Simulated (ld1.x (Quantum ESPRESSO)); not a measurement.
# A TM potential for palladium, from input to tests

Task: generate the file, and judge it by its errors in other configurations, its logarithmic derivatives, its ghosts and its cutoff.

Method: ld1.x (Quantum ESPRESSO) 7.5, PBEsol, scalar-relativistic.

## Step 1: Settings

The settings as typed:

| Property | Result |
| --- | --- |
| element | palladium (Pd, Z = 46) |
| type | norm-conserving Troullier–Martins (Kleinman–Bylander form) |
| frozen core | [Kr] |
| valence charge | 10 |
| reference configuration | 4d10 5s0 |
| partial waves | 5s (bound, empty): rc 1.95 bohr; 5p channel at 0.05 Ry: rc 1.55 bohr; 4d (bound): rc 1.60 bohr |
| local potential | the d channel |
| core correction | a·sin(br)/r model core inside 1.50 bohr |

The outer shells as boxes (Hund's rule for the drawing; the calculation is spin-unpolarised):

```
[Kr] core
4d [↑↓][↑↓][↑↓][↑↓][↑↓]
5s [  ]
```

An earlier all-electron run gives the scale for the radii.

All-electron outer shells of the reference configuration (PBEsol, scalar-relativistic, ld1.x):

| shell | level (eV) | outermost node (bohr) | outermost maximum (bohr) |
| --- | --- | --- | --- |
| 4p | -51.14 | 0.46 | 0.91 |
| 4d | -4.05 | 0.45 | 1.10 |
| 5s | -3.30 | 1.15 | 2.67 |
| 5p | -0.23 | 1.32 | 4.47 |

## Step 2: Generating the potential

Input file Pd.in:

```
 &input
   title='Pd', zed=46., rel=1, dft='PBESOL', iswitch=3,
   config='[Kr] 4d10 5s0 5p-2',
   nld=3, rlderiv=2.15, eminld=-2.0, emaxld=5.0, deld=0.02
 /
 &inputp
   pseudotype=2, tm=.true., lloc=2,
   nlcc=.true., rcore=1.50,
   file_pseudopw='Pd.UPF', file_wfcaegen='ae.wfc', file_wfcncgen='nc.wfc', file_beta='beta', file_chi='chi'
 /
3
5S  1  0   0.00   0.00  1.95  1.95  0.0
5P  2  1  -2.00   0.05  1.55  1.55  0.0
4D  3  2  10.00   0.00  1.60  1.60  0.0
 &test
   configts(1)='4d10 5s0'
 /
```

On the command line:

```
$ ld1.x < Pd.in > Pd.out
```

The output, Pd.out (without the banner and most projector matrices):

```text
     Program LD1 v.7.5
     --------------------------- All-electron run ----------------------------

     Pd
     scalar relativistic calculation

     atomic number is 46.00
     dft =PBESOL   lsd =0 sic =0 latt =0  beta=0.20 tr2=1.0E-14
     Exchange-correlation= PBESOL
                           (   1   4  10   8   0   0   0)
     mesh =1235 r(mesh) =  99.12271 a.u. xmin = -7.00 dx = 0.01250
     1 Ry =  13.60569312 eV, c = 137.03599908

     n l     nl                  e(Ry)          e(Ha)          e(eV)
     1 0     1S 1( 2.00)     -1775.1810      -887.5905    -24152.5680
     2 0     2S 1( 2.00)      -259.1910      -129.5955     -3526.4728
     2 1     2P 1( 6.00)      -232.4207      -116.2103     -3162.2446
     3 0     3S 1( 2.00)       -46.7061       -23.3530      -635.4688
     3 1     3P 1( 6.00)       -37.9083       -18.9542      -515.7688
     4 0     4S 1( 2.00)        -6.2656        -3.1328       -85.2473
     4 1     4P 1( 6.00)        -3.7588        -1.8794       -51.1404
     3 2     3D 1(10.00)       -23.9237       -11.9619      -325.4986
     4 2     4D 1(10.00)        -0.2977        -0.1488        -4.0500
     5 0     5S 1( 0.00)        -0.2423        -0.1211        -3.2962

     final scf error:  8.7E-15 reached in  26 iterations

     Etot =  -10086.867267 Ry,   -5043.433634 Ha, -137238.820611 eV

     Ekin =   10461.850967 Ry,    5230.925484 Ha,  142340.733761 eV
     Encl =  -24380.167815 Ry,  -12190.083908 Ha, -331709.081578 eV
     Eh   =    4114.305882 Ry,    2057.152941 Ha,   55977.983248 eV
     Exc  =    -282.856302 Ry,    -141.428151 Ha,   -3848.456042 eV

     normalization and overlap integrals

     s(1S/1S) =  1.000000  <r> =   0.0319  <r2> =    0.0014  r(max) =   0.0207
     s(2S/2S) =  1.000000  <r> =   0.1384  <r2> =    0.0226  r(max) =   0.1175
     s(2P/2P) =  1.000000  <r> =   0.1207  <r2> =    0.0178  r(max) =   0.0938
     s(3S/3S) =  1.000000  <r> =   0.3796  <r2> =    0.1648  r(max) =   0.3401
     s(3P/3P) =  1.000000  <r> =   0.3789  <r2> =    0.1668  r(max) =   0.3358
     s(4S/4S) =  1.000000  <r> =   0.9467  <r2> =    1.0170  r(max) =   0.8469
     s(4P/4P) =  1.000000  <r> =   1.0444  <r2> =    1.2538  r(max) =   0.9129
     s(3D/3D) =  1.000000  <r> =   0.3578  <r2> =    0.1527  r(max) =   0.2819
     s(4D/4D) =  1.000000  <r> =   1.5889  <r2> =    3.2425  r(max) =   1.1012
     s(5S/5S) =  1.000000  <r> =   3.4145  <r2> =   13.7121  r(max) =   2.6748

     ------------------------ End of All-electron run ------------------------

     --------------------- Generating NC pseudopotential ---------------------

      Generating local pot.: lloc=2, matching radius rcloc =   1.6000

      Computing core charge for nlcc:

       r > 1.51 : true rho core
       r < 1.51 : rho core = a sin(br)/r    a=   4.27  b=   1.79

      Integrated core pseudo-charge :   4.64

      Wfc   5S  rcut= 1.957  Using Troullier-Martins method

      Wfc   5P  rcut= 1.563  Using Troullier-Martins method

     ------------------- End of pseudopotential generation -------------------

     [... the all-electron block is printed once more ...]


     Computing logarithmic derivative in   2.14927
     Computing logarithmic derivative in   2.14927
     Computing the partial wave expansion
     R is outside the sphere for l=    0 j= 0.00
     R is outside the sphere for l=    1 j= 0.00
       no projector for channel:   2

     ---------------------- Testing the pseudopotential ----------------------

     Pd
     scalar relativistic calculation

     atomic number is 46.00   valence charge is 10.00
     dft =PBESOL   lsd =0 sic =0 latt =0  beta=0.20 tr2=1.0E-14
     mesh =1235 r(mesh) =  99.12271 xmin = -7.00 dx = 0.01250

     n l     nl             e AE (Ry)        e PS (Ry)    De AE-PS (Ry)
     3 2     4D   1(10.00)       -0.29767       -0.29767        0.00000
     1 0     5S   1( 0.00)       -0.24226       -0.24226       -0.00000

     eps = 9.5E-15  iter = 15

     Etot =  -10086.867267 Ry,   -5043.433634 Ha, -137238.820611 eV
     Etotps =   -63.968582 Ry,     -31.984291 Ha,    -870.336902 eV

     Ekin =      56.164123 Ry,      28.082061 Ha,     764.151821 eV
     Encl =    -160.613004 Ry,     -80.306502 Ha,   -2185.251241 eV
     Ehrt =      58.028142 Ry,      29.014071 Ha,     789.513097 eV
     Ecxc =     -17.547844 Ry,      -8.773922 Ha,    -238.750579 eV
     (Ecc =      -4.830444 Ry,      -2.415222 Ha,     -65.721545 eV)

     ---------------------- End of pseudopotential test ----------------------
```

Wall time 1.6 s (1 thread of Neoverse-N1, shared host). (Generation and the later configuration tests together.)

Partial waves on a coarse radial grid (AE all-electron, PS pseudo):

```tsv
r (bohr)	5s AE	5s PS
0.098	-0.1037	0.0182
0.195	0.0748	0.0359
0.292	0.1577	0.0530
0.390	0.0703	0.0696
0.488	-0.0707	0.0852
0.585	-0.1835	0.0997
0.682	-0.2421	0.1134
0.780	-0.2474	0.1269
0.878	-0.2110	0.1407
0.975	-0.1479	0.1555
1.072	-0.0704	0.1727
1.170	0.0136	0.1935
1.268	0.0970	0.2190
1.365	0.1751	0.2498
1.463	0.2473	0.2867
1.560	0.3112	0.3283
1.658	0.3677	0.3731
1.755	0.4160	0.4169
1.852	0.4569	0.4569
1.950	0.4914	0.4914
2.047	0.5192	0.5192
2.145	0.5417	0.5417
2.242	0.5590	0.5590
2.340	0.5718	0.5718
2.438	0.5806	0.5806
2.535	0.5859	0.5859
```

## Step 3: Transferability test

Input file Pd.test.in:

```
 &input
   title='Pd', zed=46., rel=1, dft='PBESOL', iswitch=2,
   config='[Kr] 4d10 5s0 5p-2'
 /
 &test
   file_pseudo='Pd.UPF', nconf=8,
   configts(1)='4d10 5s0',
   configts(2)='4d9 5s0',
   configts(3)='4d8 5s0',
   configts(4)='4d7 5s0',
   configts(5)='4d9.5 5s0',
   configts(6)='4d8 5s1',
   configts(7)='4d6 5s0',
   configts(8)='4d9 5s1'
 /
```

On the command line:

```
$ ld1.x < Pd.test.in > Pd.test.out
```

Pd.test.out, the pseudopotential blocks, each with the warnings that came before it:

```text
     ---------------------- Testing the pseudopotential ----------------------

     Pd
     scalar relativistic calculation

     atomic number is 46.00   valence charge is 10.00
     dft =PBESOL   lsd =0 sic =0 latt =0  beta=0.20 tr2=1.0E-14
     mesh =1235 r(mesh) =  99.12271 xmin = -7.00 dx = 0.01250

     n l     nl             e AE (Ry)        e PS (Ry)    De AE-PS (Ry)
     3 2     4D   1(10.00)       -0.29767       -0.29767        0.00000
     1 0     5S   1( 0.00)       -0.24226       -0.24226       -0.00000

     eps = 9.4E-15  iter = 15

     Etot =  -10086.867267 Ry,   -5043.433634 Ha, -137238.820611 eV
     Etotps =   -63.968582 Ry,     -31.984291 Ha,    -870.336903 eV

     Ekin =      56.164123 Ry,      28.082061 Ha,     764.151820 eV
     Encl =    -160.613004 Ry,     -80.306502 Ha,   -2185.251241 eV
     Ehrt =      58.028142 Ry,      29.014071 Ha,     789.513097 eV
     Ecxc =     -17.547844 Ry,      -8.773922 Ha,    -238.750579 eV
     (Ecc =      -4.830444 Ry,      -2.415222 Ha,     -65.721545 eV)

     ---------------------- End of pseudopotential test ----------------------

     ---------------------- Testing the pseudopotential ----------------------

     Pd
     [...]
     n l     nl             e AE (Ry)        e PS (Ry)    De AE-PS (Ry)
     3 2     4D   1( 9.00)       -1.07438       -1.07838        0.00400
     1 0     5S   1( 0.00)       -0.80812       -0.80808       -0.00004

     eps = 3.3E-15  iter = 13

     Etot =  -10086.196958 Ry,   -5043.098479 Ha, -137229.700583 eV
     Etotps =   -63.296861 Ry,     -31.648430 Ha,    -861.197661 eV
     dEtot_ae =       0.670310 Ry
     dEtot_ps =       0.671722 Ry,   Delta E=      -0.001412 Ry

     [...]
     ---------------------- End of pseudopotential test ----------------------

     ---------------------- Testing the pseudopotential ----------------------

     Pd
     [...]
     n l     nl             e AE (Ry)        e PS (Ry)    De AE-PS (Ry)
     3 2     4D   1( 8.00)       -2.00795       -2.02519        0.01724  !
     1 0     5S   1( 0.00)       -1.48215       -1.48612        0.00397

     eps = 2.6E-15  iter = 12

     Etot =  -10084.666889 Ry,   -5042.333444 Ha, -137208.882938 eV
     Etotps =   -61.756992 Ry,     -30.878496 Ha,    -840.246686 eV
     dEtot_ae =       2.200378 Ry
     dEtot_ps =       2.211590 Ry,   Delta E=      -0.011212 Ry

     [...]
     ---------------------- End of pseudopotential test ----------------------

     ---------------------- Testing the pseudopotential ----------------------

     Pd
     [...]
     n l     nl             e AE (Ry)        e PS (Ry)    De AE-PS (Ry)
     3 2     4D   1( 7.00)       -3.05915       -3.10135        0.04220  !
     1 0     5S   1( 0.00)       -2.23851       -2.25580        0.01729  !

     eps = 3.0E-15  iter = 14

     Etot =  -10082.142347 Ry,   -5041.071174 Ha, -137174.534798 eV
     Etotps =   -59.203486 Ry,     -29.601743 Ha,    -805.504460 eV
     dEtot_ae =       4.724920 Ry
     dEtot_ps =       4.765097 Ry,   Delta E=      -0.040177 Ry

     [...]
     ---------------------- End of pseudopotential test ----------------------

     ---------------------- Testing the pseudopotential ----------------------

     Pd
     [...]
     n l     nl             e AE (Ry)        e PS (Ry)    De AE-PS (Ry)
     3 2     4D   1( 9.50)       -0.66251       -0.66362        0.00112
     1 0     5S   1( 0.00)       -0.50902       -0.50878       -0.00024

     eps = 7.5E-15  iter = 13

     Etot =  -10086.629427 Ry,   -5043.314713 Ha, -137235.584623 eV
     Etotps =   -63.730533 Ry,     -31.865267 Ha,    -867.098078 eV
     dEtot_ae =       0.237841 Ry
     dEtot_ps =       0.238049 Ry,   Delta E=      -0.000208 Ry

     [...]
     ---------------------- End of pseudopotential test ----------------------

     ---------------------- Testing the pseudopotential ----------------------

     Pd
     [...]
     n l     nl             e AE (Ry)        e PS (Ry)    De AE-PS (Ry)
     3 2     4D   1( 8.00)       -1.32192       -1.33496        0.01303  !
     1 0     5S   1( 1.00)       -0.91729       -0.91530       -0.00199

     eps = 5.8E-15  iter = 16

     Etot =  -10085.862976 Ry,   -5042.931488 Ha, -137225.156527 eV
     Etotps =   -62.953734 Ry,     -31.476867 Ha,    -856.529191 eV
     dEtot_ae =       1.004292 Ry
     dEtot_ps =       1.014848 Ry,   Delta E=      -0.010556 Ry

     [...]
     ---------------------- End of pseudopotential test ----------------------

     Warning: n=1, l=0 expected 0 nodes, found 1
     ---------------------- Testing the pseudopotential ----------------------

     Pd
     [...]
     n l     nl             e AE (Ry)        e PS (Ry)    De AE-PS (Ry)
     3 2     4D   1( 6.00)       -4.20700       -4.28584        0.07884  !
     1 0     5S   1( 0.00)       -3.06384       -3.06384        0.00000

     eps = 1.3E-15  iter = 10

     Etot =  -10078.517114 Ry,   -5039.258557 Ha, -137125.210982 eV
     Etotps =   -55.518221 Ry,     -27.759110 Ha,    -755.363876 eV
     dEtot_ae =       8.350154 Ry
     dEtot_ps =       8.450362 Ry,   Delta E=      -0.100208 Ry

     [...]
     ---------------------- End of pseudopotential test ----------------------

     ---------------------- Testing the pseudopotential ----------------------

     Pd
     [...]
     n l     nl             e AE (Ry)        e PS (Ry)    De AE-PS (Ry)
     3 2     4D   1( 9.00)       -0.49231       -0.49643        0.00413
     1 0     5S   1( 1.00)       -0.32157       -0.31970       -0.00187

     eps = 8.6E-15  iter = 16

     Etot =  -10086.756224 Ry,   -5043.378112 Ha, -137237.309789 eV
     Etotps =   -63.855011 Ry,     -31.927506 Ha,    -868.791688 eV
     dEtot_ae =       0.111043 Ry
     dEtot_ps =       0.113571 Ry,   Delta E=      -0.002528 Ry

     [...]
     ---------------------- End of pseudopotential test ----------------------
```

The tests as a table, with energies relative to 4d10 5s0. A star marks tests that logged a warning.

```tsv
valence configuration	charge	ΔE all-electron (eV)	error AE − PS (meV)
4d9 5s0	+1	9.120	-19
4d8 5s0	+2	29.938	-153
4d7 5s0	+3	64.286	-547
4d9.5 5s0	+0.5	3.236	-2.8
4d8 5s1	+1	13.664	-144
4d6 5s0 *	+4	113.610	-1363
4d9 5s1	0	1.511	-34
```

## Step 4: Logarithmic derivatives

Taken from the files of the generation run. The phase is arctan(r·u′/u) with u = r·R, unwrapped, with energies in Ry. A pole is an energy at which the radial function vanishes at the test radius. The pseudo phase is shifted by a multiple of π to meet the all-electron one at the reference energy. Levels narrower than the energy grid can be missing from the poles. The last column is the largest difference on the grid between −1 and +1 Ry.

```tsv
channel	radius (bohr)	reference (Ry)	poles AE	poles PS	window around the reference with phases within 0.05 rad (Ry)	largest difference near zero (rad)
s	2.15	-0.24	4.83	3.18	below 0.8	0.056
p	2.15	0.05	none	-1.39	-1.0 to 1.1	0.026
d	2.15	-0.30	0.42	0.42	the whole range	0.000
```

Phases (rad) along the scan:

```tsv
E (Ry)	s AE	s PS	d AE	d PS
-2.00	1.192	1.185	1.211	1.212
-1.52	1.128	1.122	1.124	1.124
-1.04	1.031	1.026	0.911	0.911
-0.56	0.868	0.866	-0.054	-0.054
-0.08	0.564	0.563	-1.290	-1.290
0.40	0.005	-0.016	-1.564	-1.564
0.88	-0.630	-0.686	-1.678	-1.677
1.36	-1.016	-1.084	-1.754	-1.754
1.84	-1.219	-1.292	-1.824	-1.823
2.32	-1.336	-1.417	-1.903	-1.901
2.80	-1.411	-1.508	-2.010	-2.006
3.28	-1.465	-1.587	-2.182	-2.174
3.76	-1.505	-1.673	-2.505	-2.487
4.24	-1.538	-1.798	-3.119	-3.083
4.72	-1.565	-2.088	-3.787	-3.758
```

## Step 5: Cutoff and ghost test in a Bessel basis

A separate test, outside the generator: the pseudo-atom's Hamiltonian at the reference potential is diagonalised in spherical Bessel functions j_l(qr) that vanish at 20 bohr, with q² up to the cutoff.

All-electron valence levels (Ry): 5s -0.2423, 4d -0.2977. The lowest levels of each channel (Ry) by cutoff; the last column sums, over occupied levels, occupation times the distance from the level at 400 Ry. A positive value at high cutoff is not a bound level.

```tsv
cutoff (Ry)	s #1	s #2	p #1	d #1	f #1	Σ f·Δε (mRy)
8	-1.4361	-0.2029	-3.3111	0.0664	0.1143	3640.6
12	-4.0603	-0.2323	-4.7262	0.0649	0.1143	3625.9
18	-6.1343	-0.2407	-5.8362	0.0358	0.1143	3334.8
25	-6.8106	-0.2413	-6.3128	-0.0845	0.1143	2131.9
35	-7.0784	-0.2418	-6.4616	-0.2303	0.1143	674.2
40	-7.1069	-0.2420	-6.4691	-0.2670	0.1143	307.0
50	-7.1223	-0.2421	-6.4724	-0.2921	0.1143	56.1
60	-7.1250	-0.2422	-6.4992	-0.2968	0.1143	9.0
80	-7.1256	-0.2422	-6.7342	-0.2976	0.1143	1.0
100	-7.1274	-0.2422	-7.2678	-0.2976	0.1143	0.5
400	-7.1277	-0.2423	-11.3187	-0.2977	0.1143	0.0
```

The sum stays within 10 mRy from 60 Ry and within 1 mRy from 80 Ry. The sum leaves out empty levels, which can need more. Ghost test: ghost states, bound below the all-electron valence or empty levels of the same l: p at -154.0 eV, s at -97.0 eV, p at -19.7 eV.

## Step 6: What came out

```
                                                quantity                                                value
               cutoffs for 10 and 1 mRy, occupied levels                                      60 Ry and 80 Ry
                                            bound ghosts      p at -154.00 eV, s at -96.98 eV, p at -19.75 eV
                            largest test error (AE − PS)  -1363 meV, for 4d6 5s0 (this test logged a warning)
largest phase difference near zero energy, channels read                                            0.056 rad
```

What this shows: It has a bound ghost (p, s), a state that the atom doesn't have, and that rules the file out. By total energies transferability is poor: the largest error is 1363 meV on 113.6 eV, for 4d6 5s0. That test lies far up in energy; among those under 40 eV, nearer to bonding, the largest error is 153 meV. The potential is of middling hardness: the looser tolerance needs 60 Ry. Of the channels read, s scatters worst near zero energy, by up to 0.06 rad. The pseudo curves have a pole with no partner nearby in the atom's: p at -1.39 Ry. All of this concerns the isolated atom, not yet a solid.
